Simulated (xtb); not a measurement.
# One shape, several levels: doublet CH5GeOP+

Wanted: a comparison of 3 runs (GFN2-xTB, GFN0-xTB, GFN1-xTB) of doublet CH5GeOP+. 

The calculation is run with xtb 6.7.1.

15 further runs of the same task are left out: 15 set aside as unsound or not needed.

### 1 The molecule

The species is CH5GeOP+ (9 atoms), meant as a doublet with charge +1. As SMILES of the parent species, `O=[CH][GeH2][PH2]`. The shape comes from GFN2-xTB, which is rough for such elements, and wasn't checked as a minimum. That shape belongs to the parent species and isn't relaxed for this state.

Bond lengths: O1–C2 1.198 Å, C2–Ge3 2.015 Å, Ge3–P4 2.296 Å, C2–H5 1.107 Å, Ge3–H6 1.515 Å, Ge3–H7 1.515 Å, P4–H8 1.391 Å, P4–H9 1.391 Å. Some angles: O1–C2–Ge3 123.6°, C2–Ge3–P4 116.0°, O1–C2–H5 120.2°, Ge3–C2–H5 116.2°, C2–Ge3–H6 106.0°, C2–Ge3–H7 106.1°, P4–Ge3–H6 112.8°, P4–Ge3–H7 112.8°, Ge3–P4–H8 91.5°, Ge3–P4–H9 91.5°.

### 2 Energy and forces at GFN2-xTB (run 1)

struc.xyz reads:

```xyz
9

O     -1.16000    -0.21794    -1.80360
C     -0.24506     0.48367    -1.47746
Ge     0.61296     0.42207     0.34502
P     -0.25935    -1.10865     1.81757
H      0.17600     1.21690    -2.19155
H      0.56573     1.83985     0.87694
H      2.09610     0.22747     0.10445
H     -0.22694    -2.11090     0.85350
H     -1.55945    -0.75247     1.47513
```

Command:

```
xtb struc.xyz --grad --json -c 1 --uhf 1 --gfn2 --parallel 1 > out.txt 2> xtb.err
```

The program printed:

```text
* xtb version 6.7.1
[...]
          :  # basis functions                  33          :
[...]
          :  # electrons                        23          :
[...]
          :  Hamiltonian                  GFN2-xTB          :
[...]
          :  net charge                          1          :
          :  unpaired electrons                  1          :
[...]
   *** convergence criteria satisfied after 15 iterations ***
[...]
         ::                     SUMMARY                     ::
         :::::::::::::::::::::::::::::::::::::::::::::::::::::
         :: total energy             -12.663583026785 Eh    ::
         :: gradient norm              0.080253033193 Eh/a0 ::
         :: HOMO-LUMO gap              2.347718715737 eV    ::
         ::.................................................::
         :: SCC energy               -12.757551950556 Eh    ::
         :: -> isotropic ES            0.104115575907 Eh    ::
         :: -> anisotropic ES         -0.009402181927 Eh    ::
         :: -> anisotropic XC          0.005262419749 Eh    ::
         :: -> dispersion             -0.004644427732 Eh    ::
         :: repulsion energy           0.093968923771 Eh    ::
         :: add. restraining           0.000000000000 Eh    ::
         :: total charge               1.000000000004 e     ::
         :::::::::::::::::::::::::::::::::::::::::::::::::::::
[...]
        12        1.0001           -0.5924047             -16.1202 (HOMO)
        13                         -0.5061276             -13.7724 (LUMO)
[...]
          | TOTAL ENERGY              -12.663583026785 Eh   |
          | GRADIENT NORM               0.080253033193 Eh/α |
          | HOMO-LUMO GAP               2.347718715737 eV   |
           -------------------------------------------------
[...]
```

Standard error:

```text
normal termination of xtb
```

Run time: 0.034 s. Hardware: 1 thread of Intel Xeon Platinum 8375C at 2.90GHz (Ice Lake), shared host.

### 3 Energy and gradient at GFN0-xTB (run 2)

xtb.inp reads:

```
$chrg 1
$spin 1
$end
```

coord reads:

```
$coord angs
    -1.1600000    -0.2179400    -1.8036000  O
    -0.2450600     0.4836700    -1.4774600  C
     0.6129600     0.4220700     0.3450200  Ge
    -0.2593500    -1.1086500     1.8175700  P
     0.1760000     1.2169000    -2.1915500  H
     0.5657300     1.8398500     0.8769400  H
     2.0961000     0.2274700     0.1044500  H
    -0.2269400    -2.1109000     0.8535000  H
    -1.5594500    -0.7524700     1.4751300  H
$end
```

Command:

```
xtb coord --grad --gfn 0 --input xtb.inp | tee out.txt
```

The program printed:

```text
* xtb version 6.7.1
[...]
          :  # basis functions                  38          :
[...]
          :  # electrons                        23          :
[...]
 Zeroth order Hamiltonian       ...        0 min,  0.000 sec (  8.521%)
[...]
         ::                     SUMMARY                     ::
         :::::::::::::::::::::::::::::::::::::::::::::::::::::
         :: total energy             -10.895080132308 Eh    ::
         :: gradient norm              0.102447901918 Eh/a0 ::
         :: HOMO-LUMO gap              2.454810882789 eV    ::
         ::.................................................::
         :: H0 energy                -12.256845125187 Eh    ::
         :: repulsion energy           0.104417379843 Eh    ::
         :: electrostat energy         1.271674007463 Eh    ::
         :: -> Gsolv                   0.000000000000 Eh    ::
         ::    -> Gsasa                0.000000000000 Eh    ::
         ::    -> Gshift               0.000000000000 Eh    ::
         :: dispersion energy         -0.001856823972 Eh    ::
         :: short-range corr.         -0.012469570455 Eh    ::
         :: add. restraining           0.000000000000 Eh    ::
         :: total charge               1.000000000000 e     ::
         :::::::::::::::::::::::::::::::::::::::::::::::::::::
[...]
        12        1.0000           -0.3828385             -10.4176 (HOMO)
        13                         -0.2926258              -7.9628 (LUMO)
[...]
          | TOTAL ENERGY              -10.895080132308 Eh   |
          | GRADIENT NORM               0.102447901918 Eh/α |
          | HOMO-LUMO GAP               2.454810882789 eV   |
           -------------------------------------------------
[...]
```

Standard error:

```text
normal termination of xtb
```

It took 0.034 s on 1 thread of Intel Xeon Platinum 8375C at 2.90GHz (Ice Lake), shared host.

### 4 Energy and gradient at GFN1-xTB (run 3)

struc.xyz reads:

```xyz
9
start
O     -1.16000000    -0.21794000    -1.80360000
C     -0.24506000     0.48367000    -1.47746000
Ge     0.61296000     0.42207000     0.34502000
P     -0.25935000    -1.10865000     1.81757000
H      0.17600000     1.21690000    -2.19155000
H      0.56573000     1.83985000     0.87694000
H      2.09610000     0.22747000     0.10445000
H     -0.22694000    -2.11090000     0.85350000
H     -1.55945000    -0.75247000     1.47513000
```

Command:

```
xtb struc.xyz --gfn1 --chrg 1 -u 1 --json --grad > out.txt
```

The program printed:

```text
* xtb version 6.7.1
[...]
          :  # basis functions                  38          :
[...]
          :  # electrons                        23          :
[...]
          :  Hamiltonian                  GFN1-xTB          :
[...]
          :  net charge                          1          :
          :  unpaired electrons                  1          :
[...]
   *** convergence criteria satisfied after 14 iterations ***
[...]
         ::                     SUMMARY                     ::
         :::::::::::::::::::::::::::::::::::::::::::::::::::::
         :: total energy             -13.256962834166 Eh    ::
         :: gradient norm              0.087643540886 Eh/a0 ::
         :: HOMO-LUMO gap              2.480483015183 eV    ::
         ::.................................................::
         :: SCC energy               -13.354620982153 Eh    ::
         :: -> electrostatic           0.152330228373 Eh    ::
         :: repulsion energy           0.100781453879 Eh    ::
         :: dispersion energy         -0.003123305893 Eh    ::
         :: halogen bond corr.         0.000000000000 Eh    ::
         :: add. restraining           0.000000000000 Eh    ::
         :: total charge               1.000000000015 e     ::
         :::::::::::::::::::::::::::::::::::::::::::::::::::::
[...]
        12        1.0006           -0.6360992             -17.3091 (HOMO)
        13                         -0.5449431             -14.8287 (LUMO)
[...]
          | TOTAL ENERGY              -13.256962834166 Eh   |
          | GRADIENT NORM               0.087643540886 Eh/α |
          | HOMO-LUMO GAP               2.480483015183 eV   |
           -------------------------------------------------
[...]
```

Standard error:

```text
normal termination of xtb
```

It took 0.034 s on 1 thread of Intel Xeon Platinum 8375C at 2.90GHz (Ice Lake), shared host.

### 5 The series

```
run     level  energy (Eh)  HOMO energy (eV)  LUMO energy (eV)  dispersion energy (kJ/mol)  wall time
  1  GFN2-xTB   -12.663583            -16.12            -13.77                      -12.19    0.034 s
  2  GFN0-xTB   -10.895080            -10.42             -7.96                       -4.88    0.034 s
  3  GFN1-xTB   -13.256963            -17.31            -14.83                       -8.20    0.034 s
```

### 6 Summary of results

```
                          quantity         value
               run 3: total energy  -13.25696 Eh
run 3: HOMO energy (partly filled)     -17.31 eV
                run 3: LUMO energy     -14.83 eV
          run 3: dispersion energy  -8.20 kJ/mol
   run 3: largest force on an atom    3.314 eV/Å
```

**Reading.** Force-field and semi-empirical energies have zeros of their own, so their totals don't compare. All runs together took 0.1 s, the longest 0.034 s.
